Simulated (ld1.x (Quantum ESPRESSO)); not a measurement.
# A PAW potential for tin, from input to tests

Aim: build the potential from the settings below, then test how well it stands in for the atom: other configurations, scattering, ghost states and the plane-wave cutoff that it needs.

Method: ld1.x (Quantum ESPRESSO) 7.5, PBEsol, scalar-relativistic.

### Step 1. The design

Typed settings, in words:

| Quantity | Value |
| --- | --- |
| element | tin (Sn, Z = 50) |
| type | PAW |
| frozen core | [Ar] 3d10 |
| valence charge | 22 |
| reference configuration | 4s2 4p6 4d10 5s1 5p3 |
| partial waves | 4s (bound): rcut 1.05, rcutus 1.35 bohr; 5s (bound): rcut 1.05, rcutus 1.35 bohr; 4p (bound): rcut 1.40, rcutus 1.85 bohr; 5p (bound): rcut 1.40, rcutus 1.85 bohr; 4d (bound): rcut 1.15, rcutus 1.55 bohr; 4d channel at -1.2 Ry: rcut 1.15, rcutus 1.55 bohr |
| local potential | all-electron potential smoothed inside 1.70 bohr (lloc = -1) |
| core correction | Bessel-smoothed model core inside 1.00 bohr |
| augmentation charge | BG, radius 1.10 bohr |

The outer shells as boxes (Hund's rule for the drawing; the calculation is spin-unpolarised):

```
[Ar] core
3d [↑↓][↑↓][↑↓][↑↓][↑↓]
4s [↑↓]
4p [↑↓][↑↓][↑↓]
4d [↑↓][↑↓][↑↓][↑↓][↑↓]
5s [↑ ]
5p [↑ ][↑ ][↑ ]
```

### Step 2. Generating the potential

Sn.in reads:

```
 &input
   title='Sn', zed=50., rel=1, dft='PBESOL', iswitch=3,
   config='[Kr] 4d10 5s1 5p3',
   nld=3, rlderiv=2.00, eminld=-12.0, emaxld=5.0, deld=0.04
 /
 &inputp
   pseudotype=3, lpaw=.true., tm=.true., lloc=-1, rcloc=1.70,
   nlcc=.true., new_core_ps=.true., rcore=1.00,
   which_augfun='BG', rmatch_augfun=1.10,
   file_pseudopw='Sn.UPF', file_wfcaegen='ae.wfc', file_wfcncgen='nc.wfc', file_beta='beta', file_chi='chi', file_wfcusgen='us.wfc'
 /
6
4S  1  0   2.00   0.00  1.05  1.35  0.0
5S  2  0   1.00   0.00  1.05  1.35  0.0
4P  2  1   6.00   0.00  1.40  1.85  0.0
5P  3  1   3.00   0.00  1.40  1.85  0.0
4D  3  2  10.00   0.00  1.15  1.55  0.0
4D  3  2   0.00  -1.20  1.15  1.55  0.0
 &test
   configts(1)='4s2 4p6 4d10 5s1 5p3'
 /
```

Command:

```
$ ld1.x < Sn.in > Sn.out
```

What the program wrote to Sn.out (without the banner and most projector matrices):

```text
     Program LD1 v.7.5
     --------------------------- All-electron run ----------------------------

     Sn
     scalar relativistic calculation

     atomic number is 50.00
     dft =PBESOL   lsd =0 sic =0 latt =0  beta=0.20 tr2=1.0E-14
     Exchange-correlation= PBESOL
                           (   1   4  10   8   0   0   0)
     mesh =1243 r(mesh) = 100.78374 a.u. xmin = -7.00 dx = 0.01250
     1 Ry =  13.60569312 eV, c = 137.03599908

     n l     nl                  e(Ry)          e(Ha)          e(eV)
     1 0     1S 1( 2.00)     -2131.5014     -1065.7507    -29000.5541
     2 0     2S 1( 2.00)      -321.8933      -160.9466     -4379.5815
     2 1     2P 1( 6.00)      -289.0242      -144.5121     -3932.3747
     3 0     3S 1( 2.00)       -62.1902       -31.0951      -846.1401
     3 1     3P 1( 6.00)       -51.4509       -25.7254      -700.0250
     4 0     4S 1( 2.00)        -9.9439        -4.9720      -135.2943
     4 1     4P 1( 6.00)        -6.6963        -3.3482       -91.1082
     3 2     3D 1(10.00)       -34.9067       -17.4533      -474.9297
     4 2     4D 1(10.00)        -2.0045        -1.0023       -27.2730
     5 0     5S 1( 1.00)        -0.8426        -0.4213       -11.4636
     5 1     5P 1( 3.00)        -0.3187        -0.1593        -4.3359

     final scf error:  6.4E-15 reached in  29 iterations

     Etot =  -12348.393493 Ry,   -6174.196746 Ha, -168008.452423 eV

     Ekin =   12891.846171 Ry,    6445.923085 Ha,  175402.502788 eV
     Encl =  -29861.697719 Ry,  -14930.848859 Ha, -406289.095295 eV
     Eh   =    4945.313964 Ry,    2472.656982 Ha,   67284.424197 eV
     Exc  =    -323.855909 Ry,    -161.927954 Ha,   -4406.284114 eV

     normalization and overlap integrals

     s(1S/1S) =  1.000000  <r> =   0.0291  <r2> =    0.0011  r(max) =   0.0188
     s(2S/2S) =  1.000000  <r> =   0.1256  <r2> =    0.0186  r(max) =   0.1068
     s(2P/2P) =  1.000000  <r> =   0.1096  <r2> =    0.0147  r(max) =   0.0853
     s(3S/3S) =  1.000000  <r> =   0.3396  <r2> =    0.1318  r(max) =   0.3090
     s(3P/3P) =  1.000000  <r> =   0.3379  <r2> =    0.1325  r(max) =   0.3013
     s(4S/4S) =  1.000000  <r> =   0.8185  <r2> =    0.7582  r(max) =   0.7412
     s(4P/4P) =  1.000000  <r> =   0.8857  <r2> =    0.8966  r(max) =   0.7890
     s(3D/3D) =  1.000000  <r> =   0.3147  <r2> =    0.1176  r(max) =   0.2498
     s(4D/4D) =  1.000000  <r> =   1.0961  <r2> =    1.4286  r(max) =   0.8829
     s(5S/5S) =  1.000000  <r> =   2.3593  <r2> =    6.3512  r(max) =   1.9897
     s(5P/5P) =  1.000000  <r> =   3.1225  <r2> =   11.3550  r(max) =   2.5231

     ------------------------ End of All-electron run ------------------------

     --------------------- Generating PAW atomic setup --------------------

      Generating local potential from pseudized AE potential:
      Matching radius rcloc =   1.7000

      Local pseudo, rcloc= 1.713 Estimated cut-off energy=     8.51 Ry

      Computing core charge for nlcc:

       r > 1.00 : true rho core
      Core charge pseudized with two Bessel functions
      Integrated core pseudo-charge :   0.86
      Wfc-us  4S rcutus= 1.334  Estimated cut-off energy=    31.17 Ry
      Wfc-us  5S rcutus= 1.334  Estimated cut-off energy=    63.00 Ry
      Wfc-us  4P rcutus= 1.846  Estimated cut-off energy=    26.40 Ry
      Wfc-us  5P rcutus= 1.846  Estimated cut-off energy=    20.39 Ry
      Wfc-us  4D rcutus= 1.550  Estimated cut-off energy=    49.38 Ry
      Wfc-us  4D rcutus= 1.550  Estimated cut-off energy=    56.48 Ry

     Required augmentation: BG   radius:    1.100000
     Message from routine us2paw:
     WARNING: using Bloechl style augmentation functions is not a good idea, as analytical overlap are not implemented in pwscf: use BESSEL or GAUSS instead.
     Message from routine us2paw:
     WARNING: using Bloechl style augmentation functions is not a good idea, as analytical overlap are not implemented in pwscf: use BESSEL or GAUSS instead.
     Message from routine us2paw:
     WARNING: using Bloechl style augmentation functions is not a good idea, as analytical overlap are not implemented in pwscf: use BESSEL or GAUSS instead.
     Message from routine us2paw:
     WARNING: using Bloechl style augmentation functions is not a good idea, as analytical overlap are not implemented in pwscf: use BESSEL or GAUSS instead.
     [... 1 repeated line left out ...]
     WARNING: using Bloechl style augmentation functions is not a good idea, as analytical overlap are not implemented in pwscf: use BESSEL or GAUSS instead.
     [... 1 repeated line left out ...]
     WARNING: using Bloechl style augmentation functions is not a good idea, as analytical overlap are not implemented in pwscf: use BESSEL or GAUSS instead.
     [... 1 repeated line left out ...]
     WARNING: using Bloechl style augmentation functions is not a good idea, as analytical overlap are not implemented in pwscf: use BESSEL or GAUSS instead.
     [... 1 repeated line left out ...]
     WARNING: using Bloechl style augmentation functions is not a good idea, as analytical overlap are not implemented in pwscf: use BESSEL or GAUSS instead.
     [... 1 repeated line left out ...]
     WARNING: using Bloechl style augmentation functions is not a good idea, as analytical overlap are not implemented in pwscf: use BESSEL or GAUSS instead.
     [... 1 repeated line left out ...]
     WARNING: using Bloechl style augmentation functions is not a good idea, as analytical overlap are not implemented in pwscf: use BESSEL or GAUSS instead.
     [... 1 repeated line left out ...]
     WARNING: using Bloechl style augmentation functions is not a good idea, as analytical overlap are not implemented in pwscf: use BESSEL or GAUSS instead.
     [... 1 repeated line left out ...]
     WARNING: using Bloechl style augmentation functions is not a good idea, as analytical overlap are not implemented in pwscf: use BESSEL or GAUSS instead.
     [... 1 repeated line left out ...]
     WARNING: using Bloechl style augmentation functions is not a good idea, as analytical overlap are not implemented in pwscf: use BESSEL or GAUSS instead.
     [... 1 repeated line left out ...]
     WARNING: using Bloechl style augmentation functions is not a good idea, as analytical overlap are not implemented in pwscf: use BESSEL or GAUSS instead.
     [... 1 repeated line left out ...]
     WARNING: using Bloechl style augmentation functions is not a good idea, as analytical overlap are not implemented in pwscf: use BESSEL or GAUSS instead.
     [... 1 repeated line left out ...]
     WARNING: using Bloechl style augmentation functions is not a good idea, as analytical overlap are not implemented in pwscf: use BESSEL or GAUSS instead.
     [... 1 repeated line left out ...]
     WARNING: using Bloechl style augmentation functions is not a good idea, as analytical overlap are not implemented in pwscf: use BESSEL or GAUSS instead.
     [... 1 repeated line left out ...]
     WARNING: using Bloechl style augmentation functions is not a good idea, as analytical overlap are not implemented in pwscf: use BESSEL or GAUSS instead.
     [... 1 repeated line left out ...]
     WARNING: using Bloechl style augmentation functions is not a good idea, as analytical overlap are not implemented in pwscf: use BESSEL or GAUSS instead.
     [... 1 repeated line left out ...]
     WARNING: using Bloechl style augmentation functions is not a good idea, as analytical overlap are not implemented in pwscf: use BESSEL or GAUSS instead.
     [... 1 repeated line left out ...]
     WARNING: using Bloechl style augmentation functions is not a good idea, as analytical overlap are not implemented in pwscf: use BESSEL or GAUSS instead.
     [... 1 repeated line left out ...]
     WARNING: using Bloechl style augmentation functions is not a good idea, as analytical overlap are not implemented in pwscf: use BESSEL or GAUSS instead.
     [... 1 repeated line left out ...]
     WARNING: using Bloechl style augmentation functions is not a good idea, as analytical overlap are not implemented in pwscf: use BESSEL or GAUSS instead.
     [... 1 repeated line left out ...]
     WARNING: using Bloechl style augmentation functions is not a good idea, as analytical overlap are not implemented in pwscf: use BESSEL or GAUSS instead.
     [... 1 repeated line left out ...]
     WARNING: using Bloechl style augmentation functions is not a good idea, as analytical overlap are not implemented in pwscf: use BESSEL or GAUSS instead.
     [... 1 repeated line left out ...]
     WARNING: using Bloechl style augmentation functions is not a good idea, as analytical overlap are not implemented in pwscf: use BESSEL or GAUSS instead.
     Gaussians generated with zeta:    25.571410

     Estimated PAW energy = -707.744468 Ryd

     The PAW screened D coefficients
     3.26700     2.71544     0.00000     0.00000     0.00000     0.00000
     2.71544     1.00270     0.00000     0.00000     0.00000     0.00000
     0.00000     0.00000    -5.40321    -0.76906     0.00000     0.00000
     0.00000     0.00000    -0.76906     0.20674     0.00000     0.00000
     0.00000     0.00000     0.00000     0.00000    -2.60786    -1.46355
     0.00000     0.00000     0.00000     0.00000    -1.46355    -0.82105

     The PAW descreened D coefficients (US)
   -12.66539    -7.66920     0.00000     0.00000     0.00000     0.00000
    -7.66920    -4.85456     0.00000     0.00000     0.00000     0.00000
     0.00000     0.00000    22.88832     7.12581     0.00000     0.00000
     0.00000     0.00000     7.12581     0.81793     0.00000     0.00000
     0.00000     0.00000     0.00000     0.00000     9.55681     5.72390
     0.00000     0.00000     0.00000     0.00000     5.72390     3.42543

     ------------------- End of pseudopotential generation -------------------

     [... the all-electron block is printed once more ...]


     Computing logarithmic derivative in   2.00220
     Computing logarithmic derivative in   2.00220
     Computing the partial wave expansion
     R is outside the sphere for l=    0 j= 0.00
     R is outside the sphere for l=    0 j= 0.00
     R is outside the sphere for l=    1 j= 0.00
     R is outside the sphere for l=    1 j= 0.00
     R is outside the sphere for l=    2 j= 0.00
     R is outside the sphere for l=    2 j= 0.00

     ---------------------- Testing the pseudopotential ----------------------

     Sn
     scalar relativistic calculation

     atomic number is 50.00   valence charge is 22.00
     dft = SLA  PW   PSX  PSC   lsd =0 sic =0 latt =0  beta=0.20 tr2=1.0E-14
     mesh =1243 r(mesh) = 100.78374 xmin = -7.00 dx = 0.01250

     n l     nl             e AE (Ry)        e PS (Ry)    De AE-PS (Ry)
     1 0     4S   1( 2.00)       -9.94394       -9.94393       -0.00001
     2 1     4P   1( 6.00)       -6.69633       -6.69613       -0.00020
     3 2     4D   1(10.00)       -2.00453       -2.00442       -0.00010
     2 0     5S   1( 1.00)       -0.84256       -0.84256        0.00001
     3 1     5P   1( 3.00)       -0.31868       -0.31867       -0.00001

     eps = 2.8E-15  iter = 20

     Etot =  -12348.393493 Ry,   -6174.196746 Ha, -168008.452423 eV
     Etotps =  -707.744491 Ry,    -353.872246 Ha,   -9629.354356 eV

     Ekin =     560.061794 Ry,     280.030897 Ha,    7620.028898 eV
     Encl =   -1302.012343 Ry,    -651.006171 Ha,  -17714.780378 eV
     Ehrt =     358.062109 Ry,     179.031054 Ha,    4871.683173 eV
     Ecxc =    -323.856051 Ry,    -161.928026 Ha,   -4406.286049 eV
     (Ecc =      -1.170617 Ry,      -0.585309 Ha,     -15.927062 eV)

     ---------------------- End of pseudopotential test ----------------------
```

It took 1.5 s on 1 thread of Neoverse-V1, shared host. (Generation and the later configuration tests together.)

Partial waves on a coarse radial grid (AE all-electron, PS pseudo):

```
r (bohr)    5s AE    5s PS    4d AE   4d PS
   0.093  -0.1505  -0.2497  -0.2669  0.0027
   0.185   0.1389  -0.4668  -0.5395  0.0205
   0.278   0.2215  -0.6308  -0.4186  0.0658
   0.370   0.0481  -0.7226  -0.0760  0.1436
   0.463  -0.1722  -0.7392   0.3044  0.2542
   0.555  -0.3165  -0.6862   0.6176  0.3870
   0.648  -0.3599  -0.5767   0.8400  0.5311
   0.740  -0.3174  -0.4319   0.9701  0.6671
   0.833  -0.2170  -0.2681   1.0279  0.7821
   0.925  -0.0878  -0.1048   1.0322  0.8615
   1.018   0.0526   0.0505   1.0007  0.9008
   1.110   0.1876   0.1893   0.9474  0.8997
   1.203   0.3123   0.3132   0.8811  0.8647
   1.295   0.4198   0.4199   0.8098  0.8070
   1.388   0.5110   0.5110   0.7367  0.7371
   1.480   0.5840   0.5840   0.6662  0.6663
   1.573   0.6414   0.6414   0.5984  0.5984
   1.665   0.6836   0.6836   0.5360  0.5360
   1.758   0.7131   0.7131   0.4778  0.4778
   1.850   0.7311   0.7311   0.4254  0.4254
   1.943   0.7397   0.7397   0.3775  0.3775
   2.035   0.7401   0.7401   0.3349  0.3349
   2.128   0.7339   0.7339   0.2963  0.2963
   2.220   0.7223   0.7223   0.2622  0.2622
   2.313   0.7062   0.7062   0.2315  0.2315
   2.405   0.6868   0.6868   0.2046  0.2046
```

### Step 3. Testing the new file in other configurations

Sn.test.in reads:

```
 &input
   title='Sn', zed=50., rel=1, dft='PBESOL', iswitch=2,
   config='[Kr] 4d10 5s1 5p3'
 /
 &test
   file_pseudo='Sn.UPF', nconf=8,
   configts(1)='4s2 4p6 4d10 5s1 5p3',
   configts(2)='4s2 4p6 4d10 5s2 5p2',
   configts(3)='4s2 4p6 4d10 5s2 5p1',
   configts(4)='4s2 4p6 4d10 5s2 5p0',
   configts(5)='4s2 4p6 4d10 5s0 5p0',
   configts(6)='4s2 4p6 4d9 5s2 5p3',
   configts(7)='4s2 4p6 4d10 5s1 5p0',
   configts(8)='4s2 4p6 4d10 5s2 5p2.3'
 /
```

Command:

```
$ ld1.x < Sn.test.in > Sn.test.out
```

Sn.test.out, the pseudopotential blocks:

```text
     ---------------------- Testing the pseudopotential ----------------------

     Sn
     scalar relativistic calculation

     atomic number is 50.00   valence charge is 22.00
     dft =SLA  PW   PSX  PSC   lsd =0 sic =0 latt =0  beta=0.20 tr2=1.0E-14
     mesh =1243 r(mesh) = 100.78374 xmin = -7.00 dx = 0.01250

     n l     nl             e AE (Ry)        e PS (Ry)    De AE-PS (Ry)
     1 0     4S   1( 2.00)       -9.94394       -9.94393       -0.00001
     2 1     4P   1( 6.00)       -6.69633       -6.69613       -0.00020
     3 2     4D   1(10.00)       -2.00453       -2.00442       -0.00010
     2 0     5S   1( 1.00)       -0.84256       -0.84256        0.00001
     3 1     5P   1( 3.00)       -0.31868       -0.31867       -0.00001

     eps = 2.9E-16  iter = 21

     Etot =  -12348.393493 Ry,   -6174.196746 Ha, -168008.452423 eV
     Etotps =  -707.744489 Ry,    -353.872245 Ha,   -9629.354332 eV

     Ekin =     560.061798 Ry,     280.030899 Ha,    7620.028953 eV
     Encl =   -1302.012344 Ry,    -651.006172 Ha,  -17714.780400 eV
     Ehrt =     358.062108 Ry,     179.031054 Ha,    4871.683164 eV
     Ecxc =    -323.856051 Ry,    -161.928026 Ha,   -4406.286049 eV
     (Ecc =      -1.170617 Ry,      -0.585309 Ha,     -15.927062 eV)

     ---------------------- End of pseudopotential test ----------------------
```

7 tests gave no usable energy difference (4s2 4p6 4d10 5s2 5p2; 4s2 4p6 4d10 5s2 5p1; 4s2 4p6 4d10 5s2 5p0; 4s2 4p6 4d10 5s0 5p0; others); the test run stopped with "negative rho".

### Step 4. Does it scatter like the atom?

Taken from the files of the generation run. The phase is arctan(r·u′/u) with u = r·R, unwrapped, with energies in Ry. A pole is an energy at which the radial function vanishes at the test radius. The pseudo phase is shifted by a multiple of π to meet the all-electron one at the reference energy. Levels narrower than the energy grid can be missing from the poles. Left out: s, where the overlap operator is not positive , so their phases aren't trusted. The last column is the largest difference on the grid between −1 and +1 Ry.

```tsv
channel	radius (bohr)	reference (Ry)	poles AE	poles PS	window around the reference with phases within 0.05 rad (Ry)	largest difference near zero (rad)
p	2.00	-0.32	-6.60	-6.60, 2.38	below 1.0	0.044
d	2.00	-2.00	-1.60	-1.60	the whole range	0.000
```

Phases (rad) along the scan:

| E (Ry) | p AE | p PS | d AE | d PS |
| --- | --- | --- | --- | --- |
| -12.00 | 1.414 | 1.416 | 1.423 | 1.423 |
| -11.52 | 1.410 | 1.412 | 1.420 | 1.420 |
| -11.04 | 1.405 | 1.407 | 1.417 | 1.417 |
| -10.56 | 1.400 | 1.402 | 1.413 | 1.413 |
| -10.08 | 1.395 | 1.397 | 1.409 | 1.409 |
| -9.60 | 1.388 | 1.390 | 1.405 | 1.405 |
| -9.12 | 1.380 | 1.382 | 1.400 | 1.400 |
| -8.64 | 1.371 | 1.373 | 1.395 | 1.395 |
| -8.16 | 1.357 | 1.359 | 1.389 | 1.389 |
| -7.68 | 1.335 | 1.337 | 1.382 | 1.382 |
| -7.20 | 1.277 | 1.279 | 1.375 | 1.375 |
| -6.72 | -1.237 | -1.235 | 1.367 | 1.367 |
| -6.24 | -1.713 | -1.711 | 1.357 | 1.357 |
| -5.76 | -1.757 | -1.755 | 1.346 | 1.346 |
| -5.28 | -1.781 | -1.779 | 1.332 | 1.332 |
| -4.80 | -1.800 | -1.799 | 1.315 | 1.315 |
| -4.32 | -1.820 | -1.819 | 1.292 | 1.292 |
| -3.84 | -1.841 | -1.841 | 1.259 | 1.259 |
| -3.36 | -1.866 | -1.866 | 1.203 | 1.203 |
| -2.88 | -1.896 | -1.896 | 1.079 | 1.079 |
| -2.40 | -1.934 | -1.934 | 0.475 | 0.475 |
| -1.92 | -1.985 | -1.985 | -1.338 | -1.337 |
| -1.44 | -2.055 | -2.055 | -1.626 | -1.626 |
| -0.96 | -2.159 | -2.159 | -1.723 | -1.723 |
| -0.48 | -2.328 | -2.328 | -1.784 | -1.784 |
| 0.00 | -2.624 | -2.625 | -1.836 | -1.836 |
| 0.48 | -3.121 | -3.134 | -1.891 | -1.891 |
| 0.96 | -3.688 | -3.733 | -1.957 | -1.958 |
| 1.44 | -4.073 | -4.152 | -2.046 | -2.047 |
| 1.92 | -4.291 | -4.425 | -2.180 | -2.181 |
| 2.40 | -4.420 | -4.728 | -2.402 | -2.404 |
| 2.88 | -4.505 | -6.484 | -2.796 | -2.798 |
| 3.36 | -4.564 | -7.418 | -3.376 | -3.379 |
| 3.84 | -4.609 | -7.576 | -3.878 | -3.879 |
| 4.32 | -4.644 | -7.651 | -4.172 | -4.172 |
| 4.80 | -4.673 | -7.699 | -4.339 | -4.339 |

### Step 5. Cutoff and ghost test in a Bessel basis

This step uses the generator's waves and projectors in a separate script. Basis: spherical Bessel functions vanishing at 20 bohr, q² up to the cutoff; potential fixed at the reference.

No cutoffs are read. The overlap operator is not positive in s (lowest eigenvalue -1.185), so the test is not defined there. The ghost test is not conclusive.

### Step 6. Summary of results

```
                                                quantity                        value
                                                 cutoffs               not determined
                                            bound ghosts               not determined
                                     configuration tests  no usable energy difference
largest phase difference near zero energy, channels read                    0.044 rad
         lowest eigenvalue of the overlap (Bessel basis)                   -1.185 (s)
```

What this shows: The overlap operator is not positive definite in s, so a plane-wave run would break down once the basis is large enough. The test run broke off, so later configurations gave nothing; no test gave an energy difference. No cutoffs are read. Ghosts could not be judged. Near zero energy the largest phase difference among the channels read is 0.04 rad, in the p channel.
